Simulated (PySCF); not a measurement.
# C4H7B: core binding energies at several levels of theory, part 3 of 4

PySCF 2.14.0. Atoms count from 0. The steps go on from the part before.

## 6. Core holes by ΔSCF: HF, X2C

What the job is given:

```
{"job": {"kind": "xps", "xc": "HF"}, "charge": 0, "multiplicity": 1}
B      1.905132    -0.955245     0.615933
C      1.248690     0.431982     0.671495
C      0.011564     0.743367     0.192806
C     -0.922019    -0.156009    -0.454076
C     -2.122520     0.249574    -0.897822
H      1.333479    -1.909869     0.140093
H      3.021559    -1.119550     1.052801
H      1.798738     1.264138     1.126702
H     -0.347749     1.777903     0.289933
H     -0.618814    -1.199550    -0.575696
H     -2.447220     1.289384    -0.787805
H     -2.817156    -0.440131    -1.383239
```

With the program's defaults for keys left out, this is: delta-SCF UKS HF, pcX-2 on the ionised atom, pcseg-1 elsewhere, spin-free X2C.

What it wrote:

```text
ground state, core basis on atom 0 (B), 136 functions
  cycle   1  E = -180.13883331  |g| = 4.02e-01
  cycle   2  E = -180.20020813  |g| = 1.47e-01
  cycle   3  E = -180.20668428  |g| = 6.77e-02
  cycle   4  E = -180.20824110  |g| = 1.04e-02
  cycle   5  E = -180.20829251  |g| = 3.57e-03
  cycle   6  E = -180.20830341  |g| = 1.36e-03
  cycle   7  E = -180.20830576  |g| = 6.50e-04
  cycle   8  E = -180.20830604  |g| = 2.11e-04
  E(ground) = -180.20830604 Eh
hole in B 1s of atom 0
  cycle   1  E = -172.61248659  |g| = 1.14e+00
  cycle   2  E = -172.74308617  |g| = 7.41e-01
  cycle   3  E = -173.00780236  |g| = 1.99e-01
  cycle   4  E = -173.03253264  |g| = 4.00e-02
  cycle   5  E = -173.03508564  |g| = 2.41e-02
  cycle   6  E = -173.03720189  |g| = 2.16e-02
  cycle   7  E = -173.03873238  |g| = 2.18e-02
  cycle   8  E = -173.03842888  |g| = 2.16e-02
  cycle   9  E = -173.03129635  |g| = 2.35e-02
  cycle  10  E = -173.03083153  |g| = 2.01e-02
  cycle  11  E = -173.03098782  |g| = 1.06e-02
  cycle  12  E = -173.03128592  |g| = 6.03e-03
  cycle  13  E = -173.03140587  |g| = 4.40e-03
  cycle  14  E = -173.03144904  |g| = 3.14e-03
  cycle  15  E = -173.03149012  |g| = 2.95e-03
  cycle  16  E = -173.03156375  |g| = 2.25e-03
  cycle  17  E = -173.03158846  |g| = 1.42e-03
  cycle  18  E = -173.03159628  |g| = 6.33e-04
  cycle  19  E = -173.03159808  |g| = 2.72e-04
  E(ion) = -173.03159808 Eh   <S^2> = 0.8770   hole on atom = 1.000   binding energy = 195.288 eV
ground state, core basis on atom 1 (C), 136 functions
  cycle   1  E = -180.21737698  |g| = 2.58e-02
  cycle   2  E = -180.21744516  |g| = 3.80e-03
  cycle   3  E = -180.21744978  |g| = 1.98e-03
  cycle   4  E = -180.21745089  |g| = 4.13e-04
  E(ground) = -180.21745089 Eh
hole in C 1s of atom 1
  cycle   1  E = -169.00064244  |g| = 1.50e+00
  cycle   2  E = -169.30249803  |g| = 8.96e-01
  cycle   3  E = -169.57834435  |g| = 1.23e-01
  cycle   4  E = -169.58642474  |g| = 3.11e-02
  cycle   5  E = -169.58751462  |g| = 1.83e-02
  cycle   6  E = -169.58834428  |g| = 9.97e-03
  cycle   7  E = -169.58869764  |g| = 6.72e-03
  cycle   8  E = -169.58891586  |g| = 5.29e-03
  cycle   9  E = -169.58910780  |g| = 4.10e-03
  cycle  10  E = -169.58923813  |g| = 3.71e-03
  cycle  11  E = -169.58935810  |g| = 3.46e-03
  cycle  12  E = -169.58961112  |g| = 2.68e-03
  cycle  13  E = -169.58980148  |g| = 1.47e-03
  cycle  14  E = -169.58981502  |g| = 6.70e-04
  cycle  15  E = -169.58981971  |g| = 2.68e-04
  E(ion) = -169.58981971 Eh   <S^2> = 0.9414   hole on atom = 1.000   binding energy = 289.193 eV
ground state, core basis on atom 2 (C), 136 functions
  cycle   1  E = -180.21832104  |g| = 2.71e-02
  cycle   2  E = -180.21840158  |g| = 6.55e-03
  cycle   3  E = -180.21841051  |g| = 3.69e-03
  cycle   4  E = -180.21841388  |g| = 3.88e-04
  E(ground) = -180.21841388 Eh
hole in C 1s of atom 2
  cycle   1  E = -168.94582539  |g| = 1.49e+00
  cycle   2  E = -169.21677340  |g| = 9.38e-01
  cycle   3  E = -169.51403642  |g| = 1.45e-01
  cycle   4  E = -169.52489980  |g| = 4.48e-02
  cycle   5  E = -169.52673437  |g| = 2.63e-02
  cycle   6  E = -169.52893373  |g| = 2.30e-02
  cycle   7  E = -169.53108966  |g| = 2.26e-02
  cycle   8  E = -169.53205524  |g| = 2.27e-02
  cycle   9  E = -169.52846673  |g| = 2.12e-02
  cycle  10  E = -169.52201590  |g| = 1.95e-02
[... 30 cycles left out ...]
  cycle  41  E = -169.52105891  |g| = 9.36e-03
  cycle  42  E = -169.52077570  |g| = 9.37e-03
  cycle  43  E = -169.51989026  |g| = 1.08e-02
  cycle  44  E = -169.52078112  |g| = 8.52e-03
  cycle  45  E = -169.52070724  |g| = 6.89e-03
  cycle  46  E = -169.52082852  |g| = 6.96e-03
  cycle  47  E = -169.52059053  |g| = 7.04e-03
  cycle  48  E = -169.52058414  |g| = 7.05e-03
  cycle  49  E = -169.52094271  |g| = 6.47e-03
  cycle  50  E = -169.52097767  |g| = 6.56e-03
hole again with damping 0.5
  cycle   1  E = -168.94582539  |g| = 1.49e+00
  cycle   2  E = -169.21677340  |g| = 9.38e-01
  cycle   3  E = -169.51880602  |g| = 1.10e-01
  cycle   4  E = -169.52352467  |g| = 4.81e-02
  cycle   5  E = -169.52496573  |g| = 3.50e-02
  cycle   6  E = -169.52694629  |g| = 2.57e-02
  cycle   7  E = -169.52891857  |g| = 2.34e-02
  cycle   8  E = -169.53144960  |g| = 2.26e-02
  cycle   9  E = -169.53229374  |g| = 2.28e-02
  cycle  10  E = -169.52884207  |g| = 2.12e-02
[... 60 cycles left out ...]
  cycle  71  E = -169.52038069  |g| = 5.61e-03
  cycle  72  E = -169.52217848  |g| = 8.83e-03
  cycle  73  E = -169.52103904  |g| = 6.81e-03
  cycle  74  E = -169.52058366  |g| = 7.27e-03
  cycle  75  E = -169.52042399  |g| = 7.27e-03
  cycle  76  E = -169.52060363  |g| = 7.50e-03
  cycle  77  E = -169.52034698  |g| = 8.20e-03
  cycle  78  E = -169.52040461  |g| = 7.74e-03
  cycle  79  E = -169.52042323  |g| = 7.50e-03
  cycle  80  E = -169.52025263  |g| = 8.18e-03
hole again, all orbitals by overlap
  cycle   1  E = -168.94582539  |g| = 1.49e+00
  cycle   2  E = -169.21677340  |g| = 9.38e-01
  cycle   3  E = -169.51880602  |g| = 1.10e-01
  cycle   4  E = -169.52352467  |g| = 4.81e-02
  cycle   5  E = -169.52496573  |g| = 3.50e-02
  cycle   6  E = -169.52694629  |g| = 2.57e-02
  cycle   7  E = -169.52891857  |g| = 2.34e-02
  cycle   8  E = -169.53144960  |g| = 2.26e-02
  cycle   9  E = -169.53229374  |g| = 2.28e-02
  cycle  10  E = -169.52884207  |g| = 2.12e-02
[... 60 cycles left out ...]
  cycle  71  E = -169.52038069  |g| = 5.61e-03
  cycle  72  E = -169.52217848  |g| = 8.83e-03
  cycle  73  E = -169.52103904  |g| = 6.81e-03
  cycle  74  E = -169.52058366  |g| = 7.27e-03
  cycle  75  E = -169.52042399  |g| = 7.27e-03
  cycle  76  E = -169.52060363  |g| = 7.50e-03
  cycle  77  E = -169.52034698  |g| = 8.20e-03
  cycle  78  E = -169.52040461  |g| = 7.74e-03
  cycle  79  E = -169.52042323  |g| = 7.50e-03
  cycle  80  E = -169.52025263  |g| = 8.18e-03
  E(ion) = -169.52025263 Eh   <S^2> = 1.0796   hole on atom = 1.000   binding energy = 291.112 eV
ground state, core basis on atom 3 (C), 136 functions
  cycle   1  E = -180.21885702  |g| = 2.79e-02
  cycle   2  E = -180.21895456  |g| = 5.21e-03
  cycle   3  E = -180.21896356  |g| = 2.44e-03
  cycle   4  E = -180.21896540  |g| = 5.84e-04
  cycle   5  E = -180.21896572  |g| = 1.88e-04
  E(ground) = -180.21896572 Eh
hole in C 1s of atom 3
  cycle   1  E = -168.96633756  |g| = 1.50e+00
  cycle   2  E = -169.26744309  |g| = 8.79e-01
  cycle   3  E = -169.52581407  |g| = 1.37e-01
  cycle   4  E = -169.53494711  |g| = 3.99e-02
  cycle   5  E = -169.53629701  |g| = 2.27e-02
  cycle   6  E = -169.53775863  |g| = 1.85e-02
  cycle   7  E = -169.53916404  |g| = 1.66e-02
  cycle   8  E = -169.54082032  |g| = 1.59e-02
  cycle   9  E = -169.54243304  |g| = 1.53e-02
  cycle  10  E = -169.54369565  |g| = 1.52e-02
[... 30 cycles left out ...]
  cycle  41  E = -169.53803084  |g| = 9.49e-03
  cycle  42  E = -169.53822443  |g| = 9.20e-03
  cycle  43  E = -169.53819201  |g| = 8.62e-03
  cycle  44  E = -169.53882736  |g| = 8.72e-03
  cycle  45  E = -169.54166742  |g| = 1.37e-02
  cycle  46  E = -169.53697617  |g| = 1.14e-02
  cycle  47  E = -169.53513391  |g| = 1.57e-02
  cycle  48  E = -169.53698803  |g| = 1.07e-02
  cycle  49  E = -169.53874742  |g| = 9.97e-03
  cycle  50  E = -169.53863417  |g| = 9.93e-03
hole again with damping 0.5
  cycle   1  E = -168.96633756  |g| = 1.50e+00
  cycle   2  E = -169.26744309  |g| = 8.79e-01
  cycle   3  E = -169.52866512  |g| = 1.20e-01
  cycle   4  E = -169.53379419  |g| = 4.69e-02
  cycle   5  E = -169.53494563  |g| = 3.25e-02
  cycle   6  E = -169.53638157  |g| = 2.24e-02
  cycle   7  E = -169.53765376  |g| = 1.88e-02
  cycle   8  E = -169.53952099  |g| = 1.64e-02
  cycle   9  E = -169.54101672  |g| = 1.56e-02
  cycle  10  E = -169.54287425  |g| = 1.53e-02
[... 60 cycles left out ...]
  cycle  71  E = -169.54069383  |g| = 1.09e-02
  cycle  72  E = -169.53934734  |g| = 1.01e-02
  cycle  73  E = -169.53909943  |g| = 9.77e-03
  cycle  74  E = -169.53894858  |g| = 9.50e-03
  cycle  75  E = -169.53826727  |g| = 8.87e-03
  cycle  76  E = -169.53876515  |g| = 9.14e-03
  cycle  77  E = -169.53694918  |g| = 1.02e-02
  cycle  78  E = -169.53561359  |g| = 1.35e-02
  cycle  79  E = -169.53654460  |g| = 1.11e-02
  cycle  80  E = -169.53734986  |g| = 9.81e-03
hole again, all orbitals by overlap
  cycle   1  E = -168.96633756  |g| = 1.50e+00
  cycle   2  E = -169.26744309  |g| = 8.79e-01
  cycle   3  E = -169.52866512  |g| = 1.20e-01
  cycle   4  E = -169.53379419  |g| = 4.69e-02
  cycle   5  E = -169.53494563  |g| = 3.25e-02
  cycle   6  E = -169.53638157  |g| = 2.24e-02
  cycle   7  E = -169.53765376  |g| = 1.88e-02
  cycle   8  E = -169.53952099  |g| = 1.64e-02
  cycle   9  E = -169.54101672  |g| = 1.56e-02
  cycle  10  E = -169.54287425  |g| = 1.53e-02
[... 60 cycles left out ...]
  cycle  71  E = -169.54069383  |g| = 1.09e-02
  cycle  72  E = -169.53934734  |g| = 1.01e-02
  cycle  73  E = -169.53909943  |g| = 9.77e-03
  cycle  74  E = -169.53894858  |g| = 9.50e-03
  cycle  75  E = -169.53826727  |g| = 8.87e-03
  cycle  76  E = -169.53876515  |g| = 9.14e-03
  cycle  77  E = -169.53694918  |g| = 1.02e-02
  cycle  78  E = -169.53561359  |g| = 1.35e-02
  cycle  79  E = -169.53654460  |g| = 1.11e-02
  cycle  80  E = -169.53734986  |g| = 9.81e-03
  E(ion) = -169.53734986 Eh   <S^2> = 1.0323   hole on atom = 1.000   binding energy = 290.662 eV
ground state, core basis on atom 4 (C), 136 functions
  cycle   1  E = -180.21719828  |g| = 2.49e-02
  cycle   2  E = -180.21725240  |g| = 6.24e-03
  cycle   3  E = -180.21726057  |g| = 3.38e-03
  cycle   4  E = -180.21726334  |g| = 4.42e-04
  E(ground) = -180.21726334 Eh
hole in C 1s of atom 4
  cycle   1  E = -168.96169511  |g| = 1.49e+00
  cycle   2  E = -169.26024582  |g| = 9.12e-01
  cycle   3  E = -169.54453070  |g| = 1.24e-01
  cycle   4  E = -169.55388812  |g| = 3.74e-02
  cycle   5  E = -169.55548918  |g| = 2.23e-02
  cycle   6  E = -169.55688341  |g| = 1.36e-02
  cycle   7  E = -169.55755233  |g| = 1.11e-02
  cycle   8  E = -169.55815294  |g| = 9.96e-03
  cycle   9  E = -169.55898801  |g| = 9.06e-03
  cycle  10  E = -169.55942209  |g| = 8.91e-03
  cycle  11  E = -169.55972968  |g| = 8.91e-03
  cycle  12  E = -169.56017521  |g| = 8.81e-03
  cycle  13  E = -169.56111154  |g| = 1.72e-02
  cycle  14  E = -169.56180062  |g| = 6.47e-03
  cycle  15  E = -169.56254946  |g| = 1.19e-03
  cycle  16  E = -169.56255259  |g| = 3.92e-04
  E(ion) = -169.56255259 Eh   <S^2> = 1.2065   hole on atom = 1.000   binding energy = 289.929 eV
```

It took 2.3 min on 1 thread of Arm Neoverse N1, shared host; peak memory 0.53 GiB.

**What went wrong.** The run did not converge. Numbers from the part that failed are no properties of the molecule.

## 7. X-ray photoelectron lines: SCAN, X2C

Same as in step 6 but for these lines:

```diff
@@ -1,2 +1,2 @@
-{"job": {"kind": "xps", "xc": "HF"}, "charge": 0, "multiplicity": 1}
+{"job": {"kind": "xps", "basis": "pcX-1"}, "charge": 0, "multiplicity": 1}
 B      1.905132    -0.955245     0.615933
```

Method: delta-SCF UKS SCAN, pcX-1 on the ionised atom, pcseg-1 elsewhere, spin-free X2C.

What it wrote:

```text
ground state, core basis on atom 0 (B), 115 functions
  cycle   1  E = -181.29988006  |g| = 3.93e-01
  cycle   2  E = -181.26148250  |g| = 5.15e-01
  cycle   3  E = -181.33574202  |g| = 1.95e-01
  cycle   4  E = -181.34821197  |g| = 3.15e-02
  cycle   5  E = -181.34852852  |g| = 1.02e-02
  cycle   6  E = -181.34855454  |g| = 5.65e-03
  cycle   7  E = -181.34856186  |g| = 2.37e-03
  cycle   8  E = -181.34856307  |g| = 4.45e-04
  E(ground) = -181.35739324 Eh
hole in B 1s of atom 0
  cycle   1  E = -173.75463732  |g| = 1.15e+00
  cycle   2  E = -172.15264723  |g| = 1.82e+00
  cycle   3  E = -173.85149078  |g| = 6.44e-01
  cycle   4  E = -174.05813093  |g| = 4.05e-01
  cycle   5  E = -174.17190319  |g| = 1.50e-01
  cycle   6  E = -174.17925410  |g| = 1.12e-01
  cycle   7  E = -174.18816676  |g| = 2.79e-02
  cycle   8  E = -174.18930217  |g| = 2.66e-02
  cycle   9  E = -174.19016408  |g| = 1.39e-02
  cycle  10  E = -174.19056793  |g| = 6.17e-03
  cycle  11  E = -174.19063471  |g| = 4.13e-03
  cycle  12  E = -174.19066089  |g| = 3.40e-03
  cycle  13  E = -174.19069565  |g| = 2.31e-03
  cycle  14  E = -174.19071568  |g| = 6.77e-04
  cycle  15  E = -174.19071756  |g| = 2.31e-04
  E(ion) = -174.19919367 Eh   <S^2> = 1.1762   hole on atom = 1.000   binding energy = 194.785 eV
ground state, core basis on atom 1 (C), 115 functions
  cycle   1  E = -181.35011496  |g| = 3.60e-02
  cycle   2  E = -181.34924979  |g| = 6.45e-02
  cycle   3  E = -181.35031752  |g| = 1.48e-02
  cycle   4  E = -181.35038600  |g| = 5.94e-03
  cycle   5  E = -181.35039767  |g| = 1.56e-03
  cycle   6  E = -181.35039892  |g| = 4.17e-04
  E(ground) = -181.35837347 Eh
hole in C 1s of atom 1
  cycle   1  E = -170.11774847  |g| = 1.51e+00
  cycle   2  E = -168.98752676  |g| = 1.99e+00
  cycle   3  E = -170.50378263  |g| = 5.87e-01
  cycle   4  E = -170.58489414  |g| = 4.14e-01
  cycle   5  E = -170.69570934  |g| = 1.29e-01
  cycle   6  E = -170.70413173  |g| = 4.82e-02
  cycle   7  E = -170.70542263  |g| = 9.35e-03
  cycle   8  E = -170.70548159  |g| = 3.59e-03
  cycle   9  E = -170.70549304  |g| = 2.22e-03
  cycle  10  E = -170.70549755  |g| = 1.27e-03
  cycle  11  E = -170.70550144  |g| = 7.60e-04
  cycle  12  E = -170.70550335  |g| = 3.06e-04
  E(ion) = -170.71213987 Eh   <S^2> = 0.7818   hole on atom = 1.000   binding energy = 289.699 eV
ground state, core basis on atom 2 (C), 115 functions
  cycle   1  E = -181.35009250  |g| = 5.56e-02
  cycle   2  E = -181.34667974  |g| = 1.19e-01
  cycle   3  E = -181.35074521  |g| = 1.62e-02
  cycle   4  E = -181.35083347  |g| = 6.61e-03
  cycle   5  E = -181.35084346  |g| = 3.43e-03
  cycle   6  E = -181.35084729  |g| = 3.83e-04
  E(ground) = -181.35863829 Eh
hole in C 1s of atom 2
  cycle   1  E = -170.07196891  |g| = 1.51e+00
  cycle   2  E = -168.07767665  |g| = 2.19e+00
  cycle   3  E = -170.31503963  |g| = 7.09e-01
  cycle   4  E = -170.62075805  |g| = 2.19e-01
  cycle   5  E = -170.55562121  |g| = 3.70e-01
  cycle   6  E = -170.64534269  |g| = 1.13e-01
  cycle   7  E = -170.65383095  |g| = 4.10e-02
  cycle   8  E = -170.65490303  |g| = 1.20e-02
  cycle   9  E = -170.65522156  |g| = 9.34e-03
  cycle  10  E = -170.65553753  |g| = 8.05e-03
  cycle  11  E = -170.65587539  |g| = 6.46e-03
  cycle  12  E = -170.65612886  |g| = 4.70e-03
  cycle  13  E = -170.65625968  |g| = 2.93e-03
  cycle  14  E = -170.65630849  |g| = 2.16e-03
  cycle  15  E = -170.65630486  |g| = 1.73e-03
  cycle  16  E = -170.65631585  |g| = 6.70e-04
  cycle  17  E = -170.65631707  |g| = 4.01e-04
  E(ion) = -170.66233795 Eh   <S^2> = 0.9688   hole on atom = 1.000   binding energy = 291.061 eV
ground state, core basis on atom 3 (C), 115 functions
  cycle   1  E = -181.35022018  |g| = 4.62e-02
  cycle   2  E = -181.34903427  |g| = 7.83e-02
  cycle   3  E = -181.35059041  |g| = 1.85e-02
  cycle   4  E = -181.35070086  |g| = 6.47e-03
  cycle   5  E = -181.35071290  |g| = 1.48e-03
  cycle   6  E = -181.35071329  |g| = 5.58e-04
  cycle   7  E = -181.35071363  |g| = 1.80e-04
  E(ground) = -181.35884392 Eh
hole in C 1s of atom 3
  cycle   1  E = -170.08665261  |g| = 1.51e+00
  cycle   2  E = -167.40520231  |g| = 2.25e+00
  cycle   3  E = -169.81411546  |g| = 1.01e+00
  cycle   4  E = -170.61509258  |g| = 2.87e-01
  cycle   5  E = -170.63684578  |g| = 2.08e-01
  cycle   6  E = -170.65690873  |g| = 6.74e-02
  cycle   7  E = -170.65967406  |g| = 1.32e-02
  cycle   8  E = -170.65989354  |g| = 8.76e-03
  cycle   9  E = -170.66007844  |g| = 7.37e-03
  cycle  10  E = -170.66023527  |g| = 7.21e-03
  cycle  11  E = -170.66036319  |g| = 6.24e-03
  cycle  12  E = -170.66070303  |g| = 5.23e-03
  cycle  13  E = -170.66092287  |g| = 4.62e-03
  cycle  14  E = -170.66092466  |g| = 1.72e-03
  cycle  15  E = -170.66093047  |g| = 1.76e-03
  cycle  16  E = -170.66093970  |g| = 7.66e-04
  cycle  17  E = -170.66094022  |g| = 3.92e-04
  E(ion) = -170.66733427 Eh   <S^2> = 0.9268   hole on atom = 1.000   binding energy = 290.931 eV
ground state, core basis on atom 4 (C), 115 functions
  cycle   1  E = -181.34953243  |g| = 5.70e-02
  cycle   2  E = -181.34611365  |g| = 1.23e-01
  cycle   3  E = -181.35027432  |g| = 1.33e-02
  cycle   4  E = -181.35031469  |g| = 8.57e-03
  cycle   5  E = -181.35033546  |g| = 3.08e-03
  cycle   6  E = -181.35033814  |g| = 6.94e-04
  cycle   7  E = -181.35033774  |g| = 1.32e-04
  E(ground) = -181.35812059 Eh
hole in C 1s of atom 4
  cycle   1  E = -170.08685615  |g| = 1.50e+00
  cycle   2  E = -168.97469607  |g| = 1.96e+00
  cycle   3  E = -170.45592030  |g| = 6.10e-01
  cycle   4  E = -170.54871029  |g| = 4.26e-01
  cycle   5  E = -170.66242105  |g| = 1.62e-01
  cycle   6  E = -170.67659554  |g| = 6.15e-02
  cycle   7  E = -170.67879848  |g| = 8.63e-03
  cycle   8  E = -170.67887728  |g| = 4.97e-03
  cycle   9  E = -170.67891610  |g| = 4.36e-03
  cycle  10  E = -170.67895073  |g| = 2.22e-03
  cycle  11  E = -170.67898134  |g| = 1.58e-03
  cycle  12  E = -170.67899488  |g| = 9.38e-04
  cycle  13  E = -170.67900100  |g| = 3.97e-04
  E(ion) = -170.68597264 Eh   <S^2> = 0.8127   hole on atom = 1.000   binding energy = 290.404 eV
```

Run time: 47 s. Hardware: 1 thread of Arm Neoverse N1, shared host; peak memory 0.53 GiB.

The holes in one table. −ε is the ground-state orbital energy:

```csv
hole,stands for,environment,ΔSCF (eV),−ε (eV),⟨S²⟩
B1s on B0,B0,"boron bonded to C, 2 H",194.78 (doubtful),179.7,1.176
C1s on C1,C1,alkene CH,289.70,273.3,0.782
C1s on C2,C2,alkene CH,291.06 (doubtful),274.5,0.969
C1s on C3,C3,alkene CH,290.93 (doubtful),274.1,0.927
C1s on C4,C4,terminal =CH2 carbon,290.40,274.1,0.813
```

Doubtful: the ion did not converge, its hole moved, or its ⟨S²⟩ is well above 0.75.

(Part 3 of 4 ends here.)
